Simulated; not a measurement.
# C3N4: a trial structure relaxed, part 2 of 3

Where does this trial cell of C3N4 go when cell and atoms are let free?

DFT PBE, scalar-relativistic, plane waves, PAW.

### Step 4. A loose first relaxation

File input.yaml:

```yaml
crystal:
  lattice:
    - [4.06077282, 0.0, 0.0]
    - [0.0, 4.06077282, 0.0]
    - [0.0, 0.0, 4.06077282]
  atoms:
    - { symbol: C, position: [0.25, 0.0, 0.5] }
    - { symbol: C, position: [0.5, 0.75, 0.0] }
    - { symbol: C, position: [0.75, 0.0, 0.5] }
    - { symbol: C, position: [0.5, 0.25, 0.0] }
    - { symbol: C, position: [0.0, 0.5, 0.75] }
    - { symbol: C, position: [0.0, 0.5, 0.25] }
    - { symbol: "N", position: [0.25, 0.25, 0.25] }
    - { symbol: "N", position: [0.25, 0.75, 0.75] }
    - { symbol: "N", position: [0.75, 0.75, 0.25] }
    - { symbol: "N", position: [0.75, 0.25, 0.75] }
    - { symbol: "N", position: [0.75, 0.75, 0.75] }
    - { symbol: "N", position: [0.75, 0.25, 0.25] }
    - { symbol: "N", position: [0.25, 0.25, 0.75] }
    - { symbol: "N", position: [0.25, 0.75, 0.25] }
basis:
  ecutwfc: 420
kpoints:
  mp_grid: { grid: [4, 4, 4] }
hamiltonian:
  xc: pbe
scf:
  occupations: { method: gaussian, width: 0.1 }
  lower_state_search: "off"
output:
  forces: true
  stress: true
  eigenvalues: true
relax:
  adjacent_minimum: "off"
  f_tol: 0.04
  max_steps: 70
  cell: { stress_tol: 0.4 }
```

On the command line:

```sh
dft run input.yaml --threads 1 --pin off --max-ram 2560MiB --backend cpu --events-out ev --progress --plain --runs-dir out
```

Output:

```text
Warning: RAYON_NUM_THREADS=1 ignored (pool sized by the plan → 1); use --threads N
Engine: dft, aarch64-unknown-linux-gnu
Pseudopotentials: kind: paw
Pseudopotential: C, paw, valence charge 4, recommended cutoff 420 eV (normal), C.paw
Pseudopotential: N, paw, valence charge 5, recommended cutoff 420 eV (normal), N.paw
Functional definition: PBE
  parameter kappa = 0.804
  parameter beta = 0.06672455060314922
  exchange = pbe_x(kappa = kappa, mu = beta*pi^2/3)
  correlation = pbe_c(beta = beta)
Crystal: 14 atoms, lattice volume = 66.962 Å³
Basis set: ecut = 420 eV, 1357 PW (Γ), exchange–correlation on 60×60×60 points (8 copies of the dense FFT grid, shifted against one another)
Bands: 46, of which v1, the nominal top of the filled ones, is band 32 counted from 1 (31 counted from 0)
Symmetry: 48 space group operations
Space group: Pm-3n (ITA 223), of the structure as read, at distance tolerance 4.1e-5 Å
k-points: 10 of 64
Non-local potential: C, projectors of the file, l = 0: 2, l = 1: 2, l = 2: 1
Non-local potential: N, projectors of the file, l = 0: 2, l = 1: 2, l = 2: 1
PAW form: soft (Blöchl's): semilocal exchange-correlation on the pseudo side does not see the compensation charge
PAW one-centre angular grid: C, 110 points (default); XC on 64 Gauss nodes
PAW one-centre angular grid: N, 110 points (default); XC on 64 Gauss nodes
Initial density: superposition of atomic densities (neutral atoms: chi_scale 0, normalization atom), corrected by the library's trained network
Initial wavefunctions: pseudopotential atomic-orbital guess
Functional: x = pbe(κ = 0.804, μ = 0.2195149727645171), c = pbe(β = 0.06672455060314922)
SCF iter   1: F=—  HF=-4535.243289 eV  |F-HF|=—  |Δ(HF+E_count)|=         —  Δρ=3.50e-2  dr2=2.62e-1  ethr=1.77e-3  ⟨swp⟩=6.6  Hψ=1975  notcnv=0  defer=28
preconditioner: auto → Kerker (q_TF=auto, 2.708 Å⁻¹)  [metal: Δε(μ)=0.045 eV  Ē_g=17.384 eV  σ=0.100 eV  W_gap=0.25  n_scr=26 (ndim 8)  ℏωp=36.3 eV  f_vac=0.000  D(μ)=2.93/eV (n_scr^D=26)]
SCF iter   2: F=—  HF=-4535.193335 eV  |F-HF|=—  |Δ(HF+E_count)|=   5.00e-2  Δρ=1.92e-2  dr2=9.32e-2  ethr=4.09e-4  ⟨swp⟩=1.1  Hψ=541  notcnv=0  defer=29
SCF iter   3: F=—  HF=-4535.162808 eV  |F-HF|=—  |Δ(HF+E_count)|=   3.05e-2  Δρ=2.14e-3  dr2=1.92e-3  ethr=1.46e-4  ⟨swp⟩=2.3  Hψ=690  notcnv=0  defer=29
SCF iter   4: F=—  HF=-4535.162880 eV  |F-HF|=—  |Δ(HF+E_count)|=   7.22e-5  Δρ=5.06e-4  dr2=2.63e-4  ethr=3.00e-6  ⟨swp⟩=1.0  Hψ=378  notcnv=0  defer=29
SCF iter   5: F=—  HF=-4535.162871 eV  |F-HF|=—  |Δ(HF+E_count)|=   8.30e-6  Δρ=1.23e-4  dr2=6.77e-6  ethr=4.10e-7  ⟨swp⟩=2.4  Hψ=740  notcnv=0  defer=29
SCF iter   6: F=—  HF=-4535.162190 eV  |F-HF|=—  |Δ(HF+E_count)|=   6.81e-4  Δρ=1.55e-5  dr2=7.13e-8  ethr=1.56e-10  ⟨swp⟩=13.9  Hψ=2821  notcnv=0
SCF iter   7: F=-4535.162190 eV  HF=-4535.162190 eV  |F-HF|=3.64e-9  |Δ(HF+E_count)|=   1.17e-7  Δρ=2.99e-6  dr2=3.27e-9  ethr=1.11e-10  ⟨swp⟩=2.7  Hψ=1513  notcnv=0
SCF 1 converged in 7 iterations: F = -4535.162190 eV  dr2 = 3.27e-9
relax step   1: F+E_penalty+E_count = -4535.16219017 eV  Δ(F+E_penalty+E_count) = +0.000e0 eV  max|allowed force component| = 5.010e-17 eV/Å  Δτ_max = 0.0000 Å  P = +150.633 GPa  Ω = 66.962 Å³  (7 SCF iters, dr2 threshold 1.00e-7 eV, accepted)
Crystal: 14 atoms, lattice volume = 76.557 Å³
Basis set: ecut = 420 eV, 1503 PW (Γ), exchange–correlation on 60×60×60 points (8 copies of the dense FFT grid, shifted against one another)
Initial density: handed on by an earlier stage of this run
Initial wavefunctions: those handed on with the density
iter 1 solved again at ethr=1.28e-3 eV; its pass at ethr=3.10e-3 eV (dr2=8.19e-1 eV) is discarded
SCF iter   1: F=—  HF=-4541.255781 eV  |F-HF|=—  |Δ(HF+E_count)|=         —  Δρ=3.62e-2  dr2=8.15e-1  ethr=1.28e-3  ⟨swp⟩=3.0  Hψ=2307  notcnv=0
preconditioner: auto → Kerker (q_TF=auto, 2.648 Å⁻¹)  [metal: Δε(μ)=0.046 eV  Ē_g=15.611 eV  σ=0.100 eV  W_gap=0.24  n_scr=26 (ndim 8)  ℏωp=34.0 eV  f_vac=0.001  D(μ)=4.29/eV (n_scr^D=32)]
SCF iter   2: F=—  HF=-4541.065650 eV  |F-HF|=—  |Δ(HF+E_count)|=   1.90e-1  Δρ=2.13e-2  dr2=3.19e-1  ethr=1.27e-3  ⟨swp⟩=2.0  Hψ=600  notcnv=0
SCF iter   3: F=—  HF=-4540.955952 eV  |F-HF|=—  |Δ(HF+E_count)|=   1.10e-1  Δρ=3.83e-3  dr2=9.73e-3  ethr=4.98e-4  ⟨swp⟩=3.0  Hψ=918  notcnv=0
SCF iter   4: F=—  HF=-4540.959610 eV  |F-HF|=—  |Δ(HF+E_count)|=   3.66e-3  Δρ=1.14e-3  dr2=1.32e-3  ethr=1.52e-5  ⟨swp⟩=2.2  Hψ=771  notcnv=0
SCF iter   5: F=—  HF=-4540.959618 eV  |F-HF|=—  |Δ(HF+E_count)|=   8.19e-6  Δρ=3.79e-4  dr2=1.00e-4  ethr=2.07e-6  ⟨swp⟩=2.2  Hψ=763  notcnv=0
SCF iter   6: F=—  HF=-4540.959691 eV  |F-HF|=—  |Δ(HF+E_count)|=   7.27e-5  Δρ=1.16e-4  dr2=4.40e-6  ethr=1.57e-7  ⟨swp⟩=2.0  Hψ=741  notcnv=0
SCF iter   7: F=-4540.959692 eV  HF=-4540.959692 eV  |F-HF|=5.52e-8  |Δ(HF+E_count)|=   5.09e-7  Δρ=1.34e-5  dr2=6.13e-8  ethr=2.19e-9  ⟨swp⟩=16.2  Hψ=2751  notcnv=0
SCF 2 converged in 7 iterations: F = -4540.959692 eV  dr2 = 6.13e-8
relax step   2: F+E_penalty+E_count = -4540.95969164 eV  Δ(F+E_penalty+E_count) = -5.798e0 eV  max|allowed force component| = 3.311e-17 eV/Å  Δτ_max = 0.0000 Å  P = +54.372 GPa  Ω = 76.557 Å³  energy of the carried Pulay correction = -7.561e-2 eV  (7 SCF iters, dr2 threshold 1.40e-6 eV, accepted)
Crystal: 14 atoms, lattice volume = 83.283 Å³
Basis set: ecut = 420 eV, 1647 PW (Γ), exchange–correlation on 60×60×60 points (8 copies of the dense FFT grid, shifted against one another)
iter 1 solved again at ethr=4.06e-4 eV; its pass at ethr=3.10e-3 eV (dr2=2.60e-1 eV) is discarded
SCF iter   1: F=—  HF=-4542.348752 eV  |F-HF|=—  |Δ(HF+E_count)|=         —  Δρ=1.95e-2  dr2=2.58e-1  ethr=4.06e-4  ⟨swp⟩=2.4  Hψ=2154  notcnv=0
preconditioner: auto → Kerker (q_TF=auto, 2.611 Å⁻¹)  [metal: Δε(μ)=0.049 eV  Ē_g=14.537 eV  σ=0.100 eV  W_gap=0.27  n_scr=26 (ndim 8)  ℏωp=32.6 eV  f_vac=0.000  D(μ)=7.57/eV (n_scr^D=80)]
SCF iter   2: F=—  HF=-4542.289322 eV  |F-HF|=—  |Δ(HF+E_count)|=   5.94e-2  Δρ=1.12e-2  dr2=9.80e-2  ethr=4.03e-4  ⟨swp⟩=1.8  Hψ=504  notcnv=0
SCF iter   3: F=—  HF=-4542.255500 eV  |F-HF|=—  |Δ(HF+E_count)|=   3.38e-2  Δρ=2.13e-3  dr2=3.41e-3  ethr=1.53e-4  ⟨swp⟩=2.9  Hψ=906  notcnv=0
SCF iter   4: F=—  HF=-4542.256637 eV  |F-HF|=—  |Δ(HF+E_count)|=   1.14e-3  Δρ=5.69e-4  dr2=3.57e-4  ethr=5.34e-6  ⟨swp⟩=2.1  Hψ=731  notcnv=0
SCF iter   5: F=—  HF=-4542.256912 eV  |F-HF|=—  |Δ(HF+E_count)|=   2.75e-4  Δρ=1.76e-4  dr2=3.03e-5  ethr=5.58e-7  ⟨swp⟩=2.3  Hψ=756  notcnv=0
SCF iter   6: F=-4542.256944 eV  HF=-4542.256943 eV  |F-HF|=3.54e-7  |Δ(HF+E_count)|=   3.10e-5  Δρ=4.50e-5  dr2=7.26e-7  ethr=2.19e-9  ⟨swp⟩=10.8  Hψ=2795  notcnv=0
the search or the solves at the SCF's close seem to have found levels that the self-consistency loop had missed (the run counts 1). By its estimate they hold under 1e-12 electrons; where the run keeps them, the occupations were computed again with them
SCF 3 converged in 6 iterations: F = -4542.256944 eV  dr2 = 7.26e-7
relax step   3: F+E_penalty+E_count = -4542.25694372 eV  Δ(F+E_penalty+E_count) = -1.297e0 eV  max|allowed force component| = 3.088e-17 eV/Å  Δτ_max = 0.0000 Å  P = +12.457 GPa  Ω = 83.283 Å³  energy of the carried Pulay correction = -1.229e-1 eV  (6 SCF iters, dr2 threshold 1.40e-6 eV, accepted)
[... 11 lines left out ...]
relax step   4: F+E_penalty+E_count = -4542.33860128 eV  Δ(F+E_penalty+E_count) = -8.166e-2 eV  max|allowed force component| = 4.962e-17 eV/Å  Δτ_max = 0.0000 Å  P = -0.317 GPa  Ω = 85.950 Å³  energy of the carried Pulay correction = -1.405e-1 eV  (6 SCF iters, dr2 threshold 1.40e-6 eV, accepted)
[... 11 lines left out ...]
relax step   5: F+E_penalty+E_count = -4542.83361118 eV  Δ(F+E_penalty+E_count) = -4.950e-1 eV  max|allowed force component| = 4.075e-17 eV/Å  Δτ_max = 0.0000 Å  P = +6.445 GPa  Ω = 85.950 Å³  stress off target by 6.45e0 GPa  SCF on the basis re-selected at this cell (its energy is not comparable with the rows above)  (6 SCF iters)
[... 12 lines left out ...]
relax step   6: F+E_penalty+E_count = -4542.85459468 eV  Δ(F+E_penalty+E_count) = -2.098e-2 eV  max|allowed force component| = 4.828e-17 eV/Å  Δτ_max = 0.0000 Å  P = +0.575 GPa  Ω = 87.456 Å³  energy of the carried Pulay correction = -1.159e-2 eV  (6 SCF iters, dr2 threshold 1.40e-6 eV, accepted)
[... 12 lines left out ...]
relax step   7: F+E_penalty+E_count = -4542.85364010 eV  Δ(F+E_penalty+E_count) = +9.546e-4 eV  max|allowed force component| = 5.853e-17 eV/Å  Δτ_max = 0.0000 Å  P = +0.017 GPa  Ω = 87.606 Å³  energy of the carried Pulay correction = -1.282e-2 eV  (6 SCF iters, dr2 threshold 8.26e-7 eV, accepted)
iter 1 solved again at ethr=5.31e-8 eV; its pass at ethr=3.10e-3 eV (dr2=3.40e-5 eV) is discarded
SCF iter   1: F=—  HF=-4542.863743 eV  |F-HF|=—  |Δ(HF+E_count)|=         —  Δρ=1.43e-4  dr2=2.61e-6  ethr=5.31e-8  ⟨swp⟩=3.9  Hψ=3298  notcnv=0
preconditioner: auto → Kerker (q_TF=auto, 2.589 Å⁻¹)  [metal: Δε(μ)=0.056 eV  Ē_g=13.906 eV  σ=0.100 eV  W_gap=0.31  n_scr=26 (ndim 8)  ℏωp=31.7 eV  f_vac=0.000  D(μ)=7.69/eV (n_scr^D=80)]
SCF iter   2: F=—  HF=-4542.864160 eV  |F-HF|=—  |Δ(HF+E_count)|=   4.17e-4  Δρ=7.39e-5  dr2=5.97e-7  ethr=4.07e-9  ⟨swp⟩=2.0  Hψ=780  notcnv=0
iter 3 did not close the SCF: its close was put off for the readings that it lacked (scf_convergence_deferred on its scf_iter line)
SCF iter   3: F=-4542.864162 eV  HF=-4542.864162 eV  |F-HF|=2.47e-8  |Δ(HF+E_count)|=   1.88e-6  Δρ=8.24e-6  dr2=8.87e-9  ethr=9.33e-10  ⟨swp⟩=2.0  Hψ=779  notcnv=0
iter 4 did not close the SCF: its close was put off for the readings that it lacked (scf_convergence_deferred on its scf_iter line)
SCF iter   4: F=-4542.864162 eV  HF=-4542.864162 eV  |F-HF|=3.01e-10  |Δ(HF+E_count)|=   2.53e-8  Δρ=1.57e-6  dr2=1.07e-9  ethr=1.39e-11  ⟨swp⟩=2.8  Hψ=835  notcnv=0
iter 5 did not close the SCF: its close was put off for the readings that it lacked (scf_convergence_deferred on its scf_iter line)
SCF iter   5: F=-4542.864162 eV  HF=-4542.864162 eV  |F-HF|=8.19e-12  |Δ(HF+E_count)|=  5.45e-10  Δρ=2.12e-7  dr2=5.72e-11  ethr=1.67e-12  ⟨swp⟩=2.1  Hψ=770  notcnv=0
SCF iter   6: F=-4542.864162 eV  HF=-4542.864162 eV  |F-HF|=2.73e-12  |Δ(HF+E_count)|=  1.27e-11  Δρ=6.06e-8  dr2=4.13e-12  ethr=1.00e-12  ⟨swp⟩=4.2  Hψ=1146  notcnv=0
SCF 8 converged in 6 iterations: F = -4542.864162 eV  dr2 = 4.13e-12
relax step   8: F+E_penalty+E_count = -4542.86416186 eV  Δ(F+E_penalty+E_count) = -1.052e-2 eV  max|allowed force component| = 6.086e-17 eV/Å  Δτ_max = 0.0000 Å  P = +0.078 GPa  Ω = 87.606 Å³  stress off target by 7.79e-2 GPa  SCF on the basis re-selected at this cell (its energy is not comparable with the rows above)  (6 SCF iters)
basis re-selected at this cell: Δ(F+E_penalty+E_count) = -1.052e-2 eV, ΔP = +0.061 GPa vs the last step (what re-selecting the basis moved, of the pressure what is left beyond the Pulay correction that the steps carried, after the strain that the cell walked since its last selection, with what the two solves' SCF thresholds leave and, on support functions, any second-order correction that the steps lacked; it is no measure of the basis error at this ecutwfc). This SCF's stress stands 7.79e-2 GPa from its target on what of the cell is left free (relax.cell.stress_tol is 4.00e-1 GPa) and its largest allowed force component is 6.09e-17 eV/Å (relax.f_tol is 4.00e-2 eV/Å): within both
SCF converged after 6 iterations
Free energy (F): -4542.864162 eV
Harris-Foulkes:  -4542.864162 eV  (|F-HF|=2.73e-12)
Internal energy: -4542.825714 eV  (E = F + TS)
E sigma→0 (E₀):  -4542.844938 eV
Entropy (-TS):   -0.038448 eV (-2.746 meV/atom)
Fermi energy:    11.602271 eV
--- Per-component energies (eV) ---
  E_band       = 159.211430
  E_kinetic    = 1564.608446
  E_local      = -1586.523383  (includes V_loc(G=0)·N_el)
  E_nonlocal   = 524.582744
  E_hartree    = 397.067073
  E_xc         = -757.119131
  E_vxc        = -954.132586  (∫ρ·V_xc dr)
  E_paw        = -1605.510536  (= ΣΔE_a)
  E_vpaw       = -183.458691  (= ΣTr[D̂ρ^β])
  E_aug_tail   = 0.000713  (compensation charges beyond the density's cutoff)
  E_ewald      = -3079.931639
  E_smearing   = -0.038448  (= −TS)
  E_closure    = 0.000000  (closes the sum)
  Σ components = -4542.864162   (vs F -4542.864162, Δ=0.00e0)
--- Forces (eV/Å), atoms counted from 1 ---
  atom   1  C      0.00000000     0.00000000     0.00000000
  atom   2  C      0.00000000     0.00000000     0.00000000
  atom   3  C     -0.00000000    -0.00000000    -0.00000000
  atom   4  C     -0.00000000    -0.00000000    -0.00000000
  atom   5  C     -0.00000000     0.00000000     0.00000000
  atom   6  C      0.00000000    -0.00000000    -0.00000000
  atom   7  N      0.00000000    -0.00000000     0.00000000
  atom   8  N     -0.00000000     0.00000000    -0.00000000
  atom   9  N      0.00000000    -0.00000000     0.00000000
  atom  10  N      0.00000000    -0.00000000     0.00000000
  atom  11  N      0.00000000     0.00000000     0.00000000
  atom  12  N      0.00000000    -0.00000000     0.00000000
  atom  13  N     -0.00000000     0.00000000    -0.00000000
  atom  14  N     -0.00000000     0.00000000    -0.00000000
  max |Σ_I F_I| component: 3.85e-17 eV/Å
--- Stress (GPa, compression-positive) ---
        0.077946       0.000000      -0.000000
        0.000000       0.077946      -0.000000
       -0.000000      -0.000000       0.077946
  P = ⅓ Tr σ = 0.0779 GPa (0.779 kbar)
--- Band table (eV; the first three rows and the last of 10) ---
  k-point 0: bands = ["-11.3700", "-7.3780", "-7.3780", "-7.3780", "-4.3471", "-4.3471", "-3.6429", "-3.6429", "-3.6429", "-0.7858", "-0.7858", "-0.7858", "0.6401", "2.1398", "2.5602", "2.5602", "2.5602", "2.8403", "2.8403", "2.8403", "5.7426", "5.7426", "9.6999", "9.6999", "9.6999", "10.5208", "10.5208", "10.5208", "11.2643", "11.4699", "12.6980", "12.6980", "12.8215", "12.8215", "12.8215", "14.5812", "15.9902", "15.9902", "15.9902", "16.2231", "16.2231", "16.2231", "18.3454", "18.3454", "21.3605", "21.3605"]
  k-point 1: bands = ["-11.0271", "-8.5166", "-7.0593", "-7.0593", "-4.6636", "-4.6636", "-4.0449", "-3.3097", "-3.2001", "-1.2861", "-0.7611", "0.0991", "0.0991", "1.4910", "2.4996", "2.4996", "2.8259", "3.3038", "3.3038", "4.7406", "6.3142", "6.9448", "8.3347", "9.1871", "9.1871", "10.0478", "10.1005", "10.1005", "10.7139", "11.9754", "12.1593", "12.1593", "12.1972", "12.4167", "13.0754", "14.0048", "14.2278", "16.0557", "16.4499", "16.4499", "17.0500", "17.0500", "18.1414", "19.4952", "20.9175", "20.9175"]
  k-point 2: bands = ["-10.0271", "-10.0271", "-6.3115", "-6.3115", "-5.8770", "-5.8770", "-3.2496", "-3.2496", "-2.3242", "-2.3242", "-0.3472", "-0.3472", "0.8417", "0.8417", "2.0207", "2.0207", "4.5228", "4.5228", "4.7903", "4.7903", "7.6585", "7.6585", "7.6680", "7.6680", "8.2138", "8.2138", "10.6180", "10.6180", "10.8964", "10.8964", "11.3057", "11.3057", "11.9534", "11.9534", "13.6078", "13.6078", "14.2717", "14.2717", "16.7376", "16.7376", "18.4078", "18.4078", "19.3351", "19.3351", "20.0178", "20.0178"]
  k-point 9: bands = ["-7.6559", "-7.6559", "-7.6559", "-7.6559", "-7.6559", "-7.6559", "-6.2669", "-6.2669", "2.0066", "2.0066", "2.0066", "2.0066", "2.0066", "2.0066", "3.4243", "3.4243", "3.4243", "3.4243", "5.7051", "5.7051", "5.7051", "5.7051", "5.7051", "5.7051", "8.7907", "8.7907", "8.7907", "8.7907", "8.7907", "8.7907", "9.6081", "9.6081", "13.4090", "13.4090", "13.4090", "13.4090", "13.4090", "13.4090", "18.5347", "18.5347", "18.5347", "18.5347", "18.5347", "18.5347", "20.6842", "20.6842"]
--- Relaxed structure (6 steps of the walk, 6 accepted, 2 SCFs on fresh bases) ---
  F+E_penalty+E_count = -4542.86416186 eV   max|allowed force component| = 6.086e-17 eV/Å   (the final SCF, on the basis selected at the relaxed cell)
  cell:  # Å, volume = 87.6058 Å³
    - [4.4413089041945115, -4.044452883213195e-33, -4.49383653690355e-34]
    - [-4.044452883213195e-33, 4.4413089041945115, 0.0]
    - [-1.925929944387236e-34, 0.0, 4.4413089041945115]
  atoms:
    - { symbol: C, position: [0.25, -1.4108761479705022e-35, 0.5] }
    - { symbol: C, position: [0.5, 0.75, 9.916053089378382e-36] }
    - { symbol: C, position: [0.75, -6.74648905584956e-35, 0.5] }
    - { symbol: C, position: [0.5, 0.25, 1.9796817733598838e-35] }
    - { symbol: C, position: [4.5963199818203944e-35, 0.5, 0.75] }
    - { symbol: C, position: [5.38678115335804e-35, 0.5, 0.25] }
    - { symbol: N, position: [0.25, 0.25, 0.25] }
    - { symbol: N, position: [0.25, 0.75, 0.75] }
    - { symbol: N, position: [0.75, 0.75, 0.25] }
    - { symbol: N, position: [0.75, 0.25, 0.75] }
    - { symbol: N, position: [0.75, 0.75, 0.75] }
    - { symbol: N, position: [0.75, 0.25, 0.25] }
    - { symbol: N, position: [0.25, 0.25, 0.75] }
    - { symbol: N, position: [0.25, 0.75, 0.25] }
```

Run time: 22 s. Hardware: 1 thread of Arm Neoverse V1, shared host; peak memory 0.34 GiB.

Step by step:

```
step  E - E(step 1) (eV/cell)  largest force component (eV/Å)  pressure (GPa)  volume (Å³)
   1                   0.0000                          0.0000          150.63        66.96
   2                  -5.7975                          0.0000           54.37        76.56
   3                  -7.0948                          0.0000           12.46        83.28
   4                  -7.1764                          0.0000           -0.32        85.95
   5                  -7.6714                          0.0000            6.45        85.95
   6                  -7.6924                          0.0000            0.57        87.46
   7                  -7.6915                          0.0000            0.02        87.61
   8                  -7.7020                          0.0000            0.08        87.61
```

Step 1 is the start. Steps 5, 8 each repeat the geometry before them on a plane-wave basis chosen anew, so the energy can jump there without any move.

|  | before | after | change |
| --- | --- | --- | --- |
| a (Å) | 4.061 | 4.441 | +9.4 % |
| b (Å) | 4.061 | 4.441 | +9.4 % |
| c (Å) | 4.061 | 4.441 | +9.4 % |
| volume (Å³/atom) | 4.78 | 6.26 | +30.8 % |
| shortest distance (Å) | 1.436 | 1.570 | +9.4 % |
| space group (0.01 Å) | Pm-3n | Pm-3n | same |

Forces and stress were held to the start's 48 operations: a distortion of lower symmetry was not tested.

### Step 5. Spin check on a coarse mesh

File input.yaml:

```yaml
crystal:
  lattice:
    - [4.4413089042, 0.0, 0.0]
    - [0.0, 4.4413089042, 0.0]
    - [0.0, 0.0, 4.4413089042]
  atoms:
    - { symbol: C, position: [0.25, 0.0, 0.5], spin: 1.0 }
    - { symbol: C, position: [0.5, 0.75, 0.0], spin: 1.0 }
    - { symbol: C, position: [0.75, 0.0, 0.5], spin: 1.0 }
    - { symbol: C, position: [0.5, 0.25, 0.0], spin: 1.0 }
    - { symbol: C, position: [0.0, 0.5, 0.75], spin: 1.0 }
    - { symbol: C, position: [0.0, 0.5, 0.25], spin: 1.0 }
    - { symbol: "N", position: [0.25, 0.25, 0.25], spin: 1.0 }
    - { symbol: "N", position: [0.25, 0.75, 0.75], spin: 1.0 }
    - { symbol: "N", position: [0.75, 0.75, 0.25], spin: 1.0 }
    - { symbol: "N", position: [0.75, 0.25, 0.75], spin: 1.0 }
    - { symbol: "N", position: [0.75, 0.75, 0.75], spin: 1.0 }
    - { symbol: "N", position: [0.75, 0.25, 0.25], spin: 1.0 }
    - { symbol: "N", position: [0.25, 0.25, 0.75], spin: 1.0 }
    - { symbol: "N", position: [0.25, 0.75, 0.25], spin: 1.0 }
basis:
  ecutwfc: 420
kpoints:
  mp_grid: { grid: [4, 4, 4] }
hamiltonian:
  xc: pbe
scf:
  occupations: { method: gaussian, width: 0.1 }
  lower_state_search: "off"
output:
  forces: true
  stress: true
  eigenvalues: true
  populations: true
magnetization:
  spin_polarized: true
```

On the command line:

```sh
dft run input.yaml --threads 1 --pin off --max-ram 2560MiB --backend cpu --events-out ev --progress --plain --runs-dir out
```

Output, cut to the lines that bear on the results:

```text
[...]
SCF converged after 19 iterations
Magnetization: -0.0000 μB (32.0000 up, 32.0000 down)
Absolute magnetization: 0.0000 μB (∫|ρ↑−ρ↓|, with the PAW one-centre terms)
Spin contamination: 0.0000 ħ² per cell (⟨S²⟩ above its minimum at these occupations)
[...]
Free energy (F): -4542.864162 eV
[...]
E sigma→0 (E₀):  -4542.844938 eV
Entropy (-TS):   -0.038448 eV (-2.746 meV/atom)
Fermi energy:    11.602270 eV
[...]
     1      C      3.8089    -0.0000
     2      C      3.8089    -0.0000
     3      C      3.8089    -0.0000
     4      C      3.8089    -0.0000
     5      C      3.8089    -0.0000
     6      N      5.0972    -0.0000
     7      N      5.0972    -0.0000
     8      N      5.0972    -0.0000
     9      N      5.0972    -0.0000
    10      N      5.0972    -0.0000
    11      N      5.0972    -0.0000
    12      N      5.0972    -0.0000
    13      N      5.0972    -0.0000
  spilling = 0.005770 (of n_electrons = 64.000000)
```

It took 12 s on 1 thread of Arm Neoverse V1, shared host; peak memory 0.36 GiB.

Per atom:

```
atom  Löwdin electrons
  C1              3.81
  C2              3.81
  C3              3.81
  C4              3.81
  C5              3.81
  C6              3.81
  N7              5.10
  N8              5.10
  N9              5.10
 N10              5.10
 N11              5.10
 N12              5.10
 N13              5.10
 N14              5.10
```

The Löwdin counts miss 0.37 of the 64 electrons, which the atomic orbitals do not span, so they are no charges.

The same cell is solved with trial moments on C and N. The largest site moment that stays is 0.00 μB and the cell's total 0.00 μB. The workflow keeps spin only above 0.25 μB on a site, so the next run goes without spin.

(Continued in part 3 of 3.)
